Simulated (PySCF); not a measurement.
# OsCl₄+: ligand-field states

Wanted: ligand-field states for OsCl₄+.

Programs: PySCF 2.14.0, with routines of our own; each step states its level. All values are computed. Atoms count from 0.

## 1. The system as given

5 atoms, charge 1, states of the metal's open shell are computed; geometry from: model geometry, bond lengths from ionic radii.

## 2. Ligand-field states: state-averaged CASSCF

The job: settings as JSON, then the geometry in Å.

```
{"job": {"kind": "lf", "basis": {"metal": "x2c-TZVPall", "ligand": "x2c-SVPall"}, "nevpt": true}, "charge": 1, "metal": "Os", "open_shell": "d3"}
Os     0.000000     0.000000     0.000000
Cl     1.249963     1.249963     1.249964
Cl    -1.249963    -1.249963     1.249964
Cl    -1.249963     1.249963    -1.249964
Cl     1.249963    -1.249963    -1.249964
```

Method: state-averaged CASSCF of the metal d shell, SC-NEVPT2 on the averaged canonical orbitals, state-interaction spin-orbit coupling.

On the command line:

```sh
$ OMP_NUM_THREADS=1 python lf_run.py task.json out
```

One launch serves the whole session: the jobs run in the order shown.

Log:

```text
basis functions 153, electrons 143, active (3e, 5o)
stage 1: DIIS on the effective Fock matrix, level shift 0.30
cycle   1  E = -19094.7305938135  dE = -1.909e+04  max|g| = 8.291e-01
cycle   2  E = -19092.8654897154  dE =  1.865e+00  max|g| = 6.224e-01
cycle   3  E = -19093.3979280382  dE = -5.324e-01  max|g| = 8.816e-01
cycle   4  E = -19094.9452928117  dE = -1.547e+00  max|g| = 2.929e-01
cycle   5  E = -19094.9837501690  dE = -3.846e-02  max|g| = 2.438e-01
cycle   6  E = -19095.0376636947  dE = -5.391e-02  max|g| = 8.725e-02
cycle   7  E = -19095.0229784979  dE =  1.469e-02  max|g| = 1.603e-01
cycle   8  E = -19095.0223374729  dE =  6.410e-04  max|g| = 1.817e-01
cycle   9  E = -19095.0382753931  dE = -1.594e-02  max|g| = 1.293e-01
cycle  10  E = -19095.0493787741  dE = -1.110e-02  max|g| = 6.036e-02
cycle  11  E = -19095.0511241561  dE = -1.745e-03  max|g| = 3.920e-02
cycle  12  E = -19095.0518445144  dE = -7.204e-04  max|g| = 2.537e-02
cycle  13  E = -19095.0521143985  dE = -2.699e-04  max|g| = 1.758e-02
cycle  14  E = -19095.0522642040  dE = -1.498e-04  max|g| = 1.100e-02
cycle  15  E = -19095.0523120125  dE = -4.781e-05  max|g| = 7.768e-03
cycle  16  E = -19095.0523360581  dE = -2.405e-05  max|g| = 5.443e-03
cycle  17  E = -19095.0523482673  dE = -1.221e-05  max|g| = 3.738e-03
cycle  18  E = -19095.0523536451  dE = -5.378e-06  max|g| = 2.656e-03
cycle  19  E = -19095.0523565063  dE = -2.861e-06  max|g| = 1.833e-03
cycle  20  E = -19095.0523578525  dE = -1.346e-06  max|g| = 1.276e-03
cycle  21  E = -19095.0523584957  dE = -6.432e-07  max|g| = 8.912e-04
cycle  22  E = -19095.0523588062  dE = -3.106e-07  max|g| = 6.253e-04
cycle  23  E = -19095.0523589569  dE = -1.506e-07  max|g| = 4.420e-04
cycle  24  E = -19095.0523590328  dE = -7.598e-08  max|g| = 3.104e-04
cycle  25  E = -19095.0523590704  dE = -3.761e-08  max|g| = 2.178e-04
cycle  26  E = -19095.0523590890  dE = -1.853e-08  max|g| = 1.527e-04
cycle  27  E = -19095.0523590980  dE = -9.015e-09  max|g| = 1.076e-04
cycle  28  E = -19095.0523591025  dE = -4.471e-09  max|g| = 7.589e-05
cycle  29  E = -19095.0523591046  dE = -2.179e-09  max|g| = 5.392e-05
cycle  30  E = -19095.0523591057  dE = -1.102e-09  max|g| = 3.843e-05
cycle  31  E = -19095.0523591063  dE = -5.566e-10  max|g| = 2.744e-05
cycle  32  E = -19095.0523591066  dE = -2.910e-10  max|g| = 1.952e-05
cycle  33  E = -19095.0523591067  dE = -1.310e-10  max|g| = 1.382e-05
cycle  34  E = -19095.0523591068  dE = -8.367e-11  max|g| = 9.773e-06
converged average energy = -19095.0523591068

 mult deg   label        CASSCF/cm-1   NEVPT2/cm-1
   2   2   2E                  0.0           0.0
   4   3   4T1              4226.5        5261.1
   2   3   2T1             11943.6       11500.8
   2   3   2T2             13216.0       12584.8
   2   3   2T1             15927.0       13742.5
   4   3   4T2             17815.1       18032.3
   2   3   2T2             21247.2       18877.4
   4   3   4T1             23465.6       20981.0
   2   1   2A1             23676.4       22402.0
   2   2   2E              26255.6       23850.7
   2   3   2T1             27395.2       24894.6
   2   3   2T2             29379.2       25401.6
   2   1   2A2             31195.5       26572.1
   2   3   2T1             31590.3       27056.3
   2   3   2T2             31745.7       27448.4
   4   1   4A2             32992.6       31144.9
   2   2   2E              36971.8       32165.6
   2   3   2T1             41602.6       35923.7
   2   2   2E              47570.9       38393.8
   2   3   2T2             51459.6       41146.6

spin-orbit levels / cm-1
      0.00  x4  2E 0.70 4T1 0.22 2T2 0.03
   6807.13  x2  4T1 0.97
   7629.91  x4  4T1 0.81 2E 0.13 4T2 0.03
   8213.40  x4  4T1 0.82 2E 0.09 4T2 0.04
   8871.87  x2  4T1 0.93 2A1 0.03
  12944.17  x2  2T1 0.89 4T2 0.03
  13366.13  x4  2T1 0.37 2T2 0.37 4T2 0.08
  13807.10  x2  2T2 0.86 4T2 0.10
  13886.58  x4  2T1 0.48 2T2 0.18 4T2 0.13
  15076.19  x2  2T1 0.84 4T1 0.06 4T2 0.04
  15339.00  x2  2T1 0.62 2T2 0.14 4T1 0.13
  15339.01  x2  2T1 0.62 2T2 0.14 4T1 0.13
  20799.05  x2  2T2 0.74 4T1 0.15
  20799.07  x2  2T2 0.74 4T1 0.15
  20815.69  x2  2T2 0.67 4T1 0.26 2A2 0.04
  21477.71  x2  4T2 0.88 2T2 0.10
  21774.09  x2  4T2 0.88 4T1 0.06
  21774.10  x2  4T2 0.88 4T1 0.06
  21858.81  x2  4T2 0.91 2T1 0.04
  22340.12  x2  4T2 0.64 2T2 0.20 4A2 0.06
  22340.13  x2  4T2 0.64 2T2 0.20 4A2 0.06
  23551.18  x2  4T1 0.85 2T1 0.06
  24681.87  x2  4T1 0.77 2T1 0.12
  24681.88  x2  4T1 0.77 2T1 0.12
  25088.46  x2  4T1 0.79 2T2 0.14
```

Run time: 23 s. Hardware: 1 thread of Intel Xeon 6975P-C, shared host; peak memory 0.43 GiB.

Warnings kept with the result: an active orbital is not mainly the metal shell.

An active orbital is only 55 % metal, under the run's own bar for a metal shell, so levels, ζ, ground spin and magnetism of this run may not be those of the metal's shell and are not read here.

## 3. Ligand-field states: state-averaged CASSCF (angle to the S4 axis at 45°)

The job: settings as JSON, then the geometry in Å.

```
{"job": {"kind": "lf", "basis": {"metal": "x2c-TZVPall", "ligand": "x2c-SVPall"}, "nevpt": true, "reuse": true}, "charge": 1, "metal": "Os", "open_shell": "d3"}
Os     0.000000     0.000000     0.000000
Cl     1.082500     1.082500     1.530886
Cl    -1.082500    -1.082500     1.530886
Cl    -1.082500     1.082500    -1.530886
Cl     1.082500    -1.082500    -1.530886
```

With the program's defaults for keys left out, this is: state-averaged CASSCF of the metal d shell, SC-NEVPT2 on the averaged canonical orbitals, state-interaction spin-orbit coupling.

Log:

```text
basis functions 153, electrons 143, active (3e, 5o)
start from the orbitals of the previous structure
stage 1: DIIS on the effective Fock matrix, level shift 0.30
cycle   1  E = -19091.2406212429  dE = -1.909e+04  max|g| = 9.695e+01
cycle   2  E = -19094.7113166178  dE = -3.471e+00  max|g| = 7.998e-01
cycle   3  E = -19094.9737309335  dE = -2.624e-01  max|g| = 2.416e-01
cycle   4  E = -19095.0019468030  dE = -2.822e-02  max|g| = 1.161e-01
cycle   5  E = -19095.0198535180  dE = -1.791e-02  max|g| = 4.634e-02
cycle   6  E = -19095.0228825074  dE = -3.029e-03  max|g| = 2.672e-02
cycle   7  E = -19095.0236946015  dE = -8.121e-04  max|g| = 1.494e-02
cycle   8  E = -19095.0239858972  dE = -2.913e-04  max|g| = 6.066e-03
cycle   9  E = -19095.0240510868  dE = -6.519e-05  max|g| = 3.296e-03
cycle  10  E = -19095.0240707160  dE = -1.963e-05  max|g| = 1.764e-03
cycle  11  E = -19095.0240768111  dE = -6.095e-06  max|g| = 9.141e-04
cycle  12  E = -19095.0240787065  dE = -1.895e-06  max|g| = 4.978e-04
cycle  13  E = -19095.0240792465  dE = -5.400e-07  max|g| = 3.497e-04
cycle  14  E = -19095.0240794881  dE = -2.415e-07  max|g| = 2.538e-04
cycle  15  E = -19095.0240795884  dE = -1.004e-07  max|g| = 1.730e-04
cycle  16  E = -19095.0240796363  dE = -4.783e-08  max|g| = 1.180e-04
cycle  17  E = -19095.0240796575  dE = -2.118e-08  max|g| = 9.528e-05
cycle  18  E = -19095.0240796683  dE = -1.087e-08  max|g| = 7.203e-05
cycle  19  E = -19095.0240796744  dE = -6.090e-09  max|g| = 4.970e-05
cycle  20  E = -19095.0240796776  dE = -3.231e-09  max|g| = 3.845e-05
cycle  21  E = -19095.0240796795  dE = -1.830e-09  max|g| = 3.049e-05
cycle  22  E = -19095.0240796805  dE = -1.048e-09  max|g| = 2.422e-05
cycle  23  E = -19095.0240796812  dE = -6.330e-10  max|g| = 1.868e-05
cycle  24  E = -19095.0240796815  dE = -3.674e-10  max|g| = 1.468e-05
cycle  25  E = -19095.0240796818  dE = -2.510e-10  max|g| = 1.162e-05
cycle  26  E = -19095.0240796819  dE = -1.237e-10  max|g| = 8.793e-06
converged average energy = -19095.0240796819

 mult deg   label        CASSCF/cm-1   NEVPT2/cm-1
   4   1   4A2                 0.0           0.0
   2   1   2B1              3593.2        1866.4
   2   1   2A1              2999.4        2250.7
   2   1   2A2              8260.2        6933.5
   2   1   2B2              9183.3        7209.6
   2   1   2A2             13594.3       10127.6
   4   2   4E              12120.4       12445.2
   2   1   2A1             16006.7       13448.1
   2   1   2B2             17313.5       14302.4
   2   1   2B1             21403.3       17577.0
   4   2   4E              18479.4       18210.1
   2   2   2E              19467.5       18782.3
   2   2   2E              20640.9       19110.7
   2   2   2E              23196.5       20844.1
   4   2   4E              23548.4       20952.5
   2   2   2E              26674.1       24212.9
   2   2   2E              27956.3       24964.9
   2   2   2E              30926.4       27163.6
   2   2   2E              32123.4       27344.1
   2   2   2E              32859.6       27418.5
   4   1   4B2             30283.1       30108.5
   4   1   4A2             37997.6       33378.9
   2   2   2E              41858.7       33669.2
   2   1   2A1             37041.3       34765.7
   4   1   4B1             38338.4       36282.9
   2   1   2A2             39990.3       36668.5
   2   1   2B1             41190.1       36817.9
   2   1   2B2             40915.4       37184.3
   2   1   2B2             44324.3       38565.3
   2   1   2A2             43871.9       38850.8
   2   1   2B1             45746.8       40321.1
   2   1   2A2             47364.8       40503.5
   2   1   2A1             45457.6       40571.7
   2   1   2B1             52842.3       43859.9
   2   1   2A1             56252.8       44893.2
   2   1   2B2             57134.9       46029.3
   2   2   2E              65167.5       54640.3

spin-orbit levels / cm-1
      0.00  x2  4A2 0.63 2A1 0.28 2A1 0.03
   2755.37  x2  4A2 0.75 2B1 0.18
   2980.91  x2  2B1 0.62 4A2 0.23 4E 0.06
   6136.41  x2  2A1 0.61 4A2 0.29 2A2 0.04
   9461.58  x2  2A2 0.94
   9586.24  x2  2B2 0.82 2B1 0.07 4E 0.06
  11731.02  x2  2A2 0.70 2A1 0.15 2A1 0.04
  14045.45  x2  4E 0.81 4E 0.07 2B1 0.05
  14726.11  x2  4E 0.85 2B2 0.03 2B1 0.03
  15263.31  x2  4E 0.87 4E 0.03
  15825.12  x2  4E 0.81 4E 0.09 4E 0.04
  16753.81  x2  2B2 0.70 2B1 0.10 4E 0.07
  18012.48  x2  2A1 0.74 2A2 0.14 4A2 0.05
  18648.09  x2  2E 0.34 4E 0.29 2E 0.14
  19075.96  x2  4E 0.52 2E 0.24 2E 0.10
  20788.71  x2  2E 0.34 4E 0.23 4E 0.18
  20839.51  x2  2E 0.50 2E 0.23 2E 0.08
  21337.42  x2  2E 0.36 2E 0.28 4E 0.08
  21458.42  x2  2B1 0.54 4E 0.14 2E 0.11
  21554.00  x2  4E 0.20 2E 0.19 2B1 0.19
  22140.70  x2  4E 0.79 2B1 0.08 4E 0.07
  22900.08  x2  4E 0.84 4E 0.08
  23974.13  x2  4E 0.84 4E 0.05 2A2 0.04
  24491.98  x2  4E 0.32 2E 0.21 2E 0.15
  24630.33  x2  2E 0.36 4E 0.32 2E 0.13
  25652.24  x2  4E 0.90 2B2 0.04
  25807.16  x2  2E 0.45 4E 0.40
  26154.17  x2  4E 0.45 2E 0.30 2E 0.07
  27260.51  x2  2E 0.88
  27701.98  x2  2E 0.87 2E 0.05
```

It took 15 s on 1 thread of Intel Xeon 6975P-C, shared host; peak memory 0.44 GiB.

Warnings kept with the result: an active orbital is not mainly the metal shell; spin Hamiltonian not valid, low-lying orbital states.

An active orbital is only 53 % metal, under the run's own bar for a metal shell, so levels, ζ, ground spin and magnetism of this run may not be those of the metal's shell and are not read here.

## 4. Ligand-field states: state-averaged CASSCF (angle to the S4 axis at 50°)

The job: settings as JSON, then the geometry in Å.

```
{"job": {"kind": "lf", "basis": {"metal": "x2c-TZVPall", "ligand": "x2c-SVPall"}, "nevpt": true, "reuse": true}, "charge": 1, "metal": "Os", "open_shell": "d3"}
Os     0.000000     0.000000     0.000000
Cl     1.172727     1.172727     1.391635
Cl    -1.172727    -1.172727     1.391635
Cl    -1.172727     1.172727    -1.391635
Cl     1.172727    -1.172727    -1.391635
```

Level: state-averaged CASSCF of the metal d shell, SC-NEVPT2 on the averaged canonical orbitals, state-interaction spin-orbit coupling.

Log:

```text
basis functions 153, electrons 143, active (3e, 5o)
start from the orbitals of the previous structure
stage 1: DIIS on the effective Fock matrix, level shift 0.30
cycle   1  E = -19093.7822356941  dE = -1.909e+04  max|g| = 4.234e+01
cycle   2  E = -19094.9397270242  dE = -1.157e+00  max|g| = 5.283e-01
cycle   3  E = -19095.0291949326  dE = -8.947e-02  max|g| = 1.502e-01
cycle   4  E = -19095.0380846283  dE = -8.890e-03  max|g| = 7.426e-02
cycle   5  E = -19095.0447728955  dE = -6.688e-03  max|g| = 3.141e-02
cycle   6  E = -19095.0460670590  dE = -1.294e-03  max|g| = 1.737e-02
cycle   7  E = -19095.0463137275  dE = -2.467e-04  max|g| = 1.021e-02
cycle   8  E = -19095.0464306862  dE = -1.170e-04  max|g| = 3.348e-03
cycle   9  E = -19095.0464514623  dE = -2.078e-05  max|g| = 1.663e-03
cycle  10  E = -19095.0464568542  dE = -5.392e-06  max|g| = 8.658e-04
cycle  11  E = -19095.0464586113  dE = -1.757e-06  max|g| = 5.405e-04
cycle  12  E = -19095.0464591049  dE = -4.936e-07  max|g| = 3.784e-04
cycle  13  E = -19095.0464592888  dE = -1.840e-07  max|g| = 2.629e-04
cycle  14  E = -19095.0464593673  dE = -7.844e-08  max|g| = 1.847e-04
cycle  15  E = -19095.0464594032  dE = -3.593e-08  max|g| = 1.228e-04
cycle  16  E = -19095.0464594166  dE = -1.344e-08  max|g| = 9.098e-05
cycle  17  E = -19095.0464594236  dE = -7.003e-09  max|g| = 6.847e-05
cycle  18  E = -19095.0464594274  dE = -3.794e-09  max|g| = 5.220e-05
cycle  19  E = -19095.0464594296  dE = -2.143e-09  max|g| = 3.942e-05
cycle  20  E = -19095.0464594308  dE = -1.197e-09  max|g| = 3.059e-05
cycle  21  E = -19095.0464594315  dE = -7.058e-10  max|g| = 2.399e-05
cycle  22  E = -19095.0464594319  dE = -4.184e-10  max|g| = 1.888e-05
cycle  23  E = -19095.0464594321  dE = -2.256e-10  max|g| = 1.499e-05
cycle  24  E = -19095.0464594323  dE = -1.637e-10  max|g| = 1.179e-05
cycle  25  E = -19095.0464594324  dE = -1.091e-10  max|g| = 9.345e-06
converged average energy = -19095.0464594324

 mult deg   label        CASSCF/cm-1   NEVPT2/cm-1
   2   1   2A1                 0.0           0.0
   2   1   2B1               638.5         444.1
   4   1   4A2               565.9        1628.9
   4   2   4E               6711.6        7756.9
   2   1   2A2              8514.2        8158.7
   2   1   2B2              9879.3        9163.3
   2   1   2A2             13231.1       10838.6
   2   2   2E              14265.8       13903.9
   2   2   2E              15384.1       14709.6
   2   1   2B2             17696.0       15290.0
   2   2   2E              18062.0       16109.6
   4   2   4E              16539.5       16900.2
   2   1   2A1             19143.8       17642.3
   4   2   4E              21655.3       19532.4
   2   1   2B1             24184.0       20870.7
   2   2   2E              23072.9       21068.8
   4   1   4B2             22139.4       22371.0
   2   2   2E              25933.6       23686.6
   2   2   2E              28894.6       24620.0
   2   2   2E              29974.6       25884.4
   4   1   4A2             29238.5       26149.2
   2   2   2E              30404.7       26232.2
   2   1   2A1             29108.9       27257.2
   2   1   2A2             31975.7       29271.4
   2   1   2B2             33134.8       29630.1
   2   1   2B1             33471.5       29681.4
   2   1   2A2             36110.5       31670.0
   2   1   2B2             36569.5       32011.9
   4   1   4B1             33783.4       32106.9
   2   2   2E              40420.1       33921.7
   2   1   2B1             38686.8       33962.0
   2   1   2A1             39679.2       35257.9
   2   1   2A2             42437.5       36698.4
   2   1   2B1             47971.4       39377.5
   2   1   2A1             49748.7       39874.3
   2   1   2B2             52272.1       41976.1
   2   2   2E              55097.8       45369.8

spin-orbit levels / cm-1
      0.00  x2  2A1 0.56 4A2 0.33 4E 0.04
   1497.97  x2  2B1 0.76 4E 0.15 2B2 0.04
   4673.62  x2  4A2 0.95
   6166.77  x2  4A2 0.58 2A1 0.33
  10147.60  x2  4E 0.87 2B1 0.05 4E 0.04
  10499.16  x2  2A2 0.59 4E 0.36
  10751.09  x2  4E 0.77 2B1 0.08 2B2 0.07
  11241.25  x2  4E 0.75 2A2 0.15
  11588.17  x2  2B2 0.73 4E 0.09 2B1 0.06
  11836.03  x2  4E 0.66 2A2 0.18 4E 0.07
  12931.41  x2  2A2 0.73 4E 0.09 2A1 0.05
  15514.07  x2  2E 0.53 2E 0.17 4E 0.13
  16003.48  x2  2E 0.32 4E 0.24 2E 0.24
  16685.43  x2  2E 0.45 2E 0.40
  16928.01  x2  2E 0.47 2E 0.30 4B2 0.08
  17571.90  x2  2E 0.28 2B2 0.28 4E 0.17
  17823.69  x2  2E 0.66 4E 0.14 4E 0.12
  18566.62  x2  2B2 0.45 2E 0.32 4E 0.08
  21176.29  x2  4E 0.56 2A1 0.31 4A2 0.05
  21177.66  x2  4E 0.86 2B2 0.06 4E 0.04
  22035.60  x2  4E 0.53 2A1 0.20 2E 0.04
  22188.96  x2  4E 0.62 2E 0.11 2E 0.09
  22362.48  x2  4E 0.46 2A1 0.32 2E 0.07
  23060.42  x2  4E 0.82 2E 0.05 2E 0.04
  23461.68  x2  4E 0.46 2E 0.34 4A2 0.05
  23678.65  x2  4E 0.50 2E 0.23 2A2 0.07
  24431.67  x2  4E 0.84 2B2 0.09
  24666.65  x2  2E 0.56 4E 0.23 2E 0.04
  24902.93  x2  2B1 0.63 2E 0.17 4E 0.08
  25260.99  x2  2E 0.31 4E 0.22 2B1 0.20
```

Wall time 17 s (1 thread of Intel Xeon 6975P-C, shared host); peak memory 0.43 GiB.

Warnings kept with the result: an active orbital is not mainly the metal shell; spin Hamiltonian not valid, low-lying orbital states.

An active orbital is only 54 % metal, under the run's own bar for a metal shell, so levels, ζ, ground spin and magnetism of this run may not be those of the metal's shell and are not read here.

(Continued in part 2 of 3.)
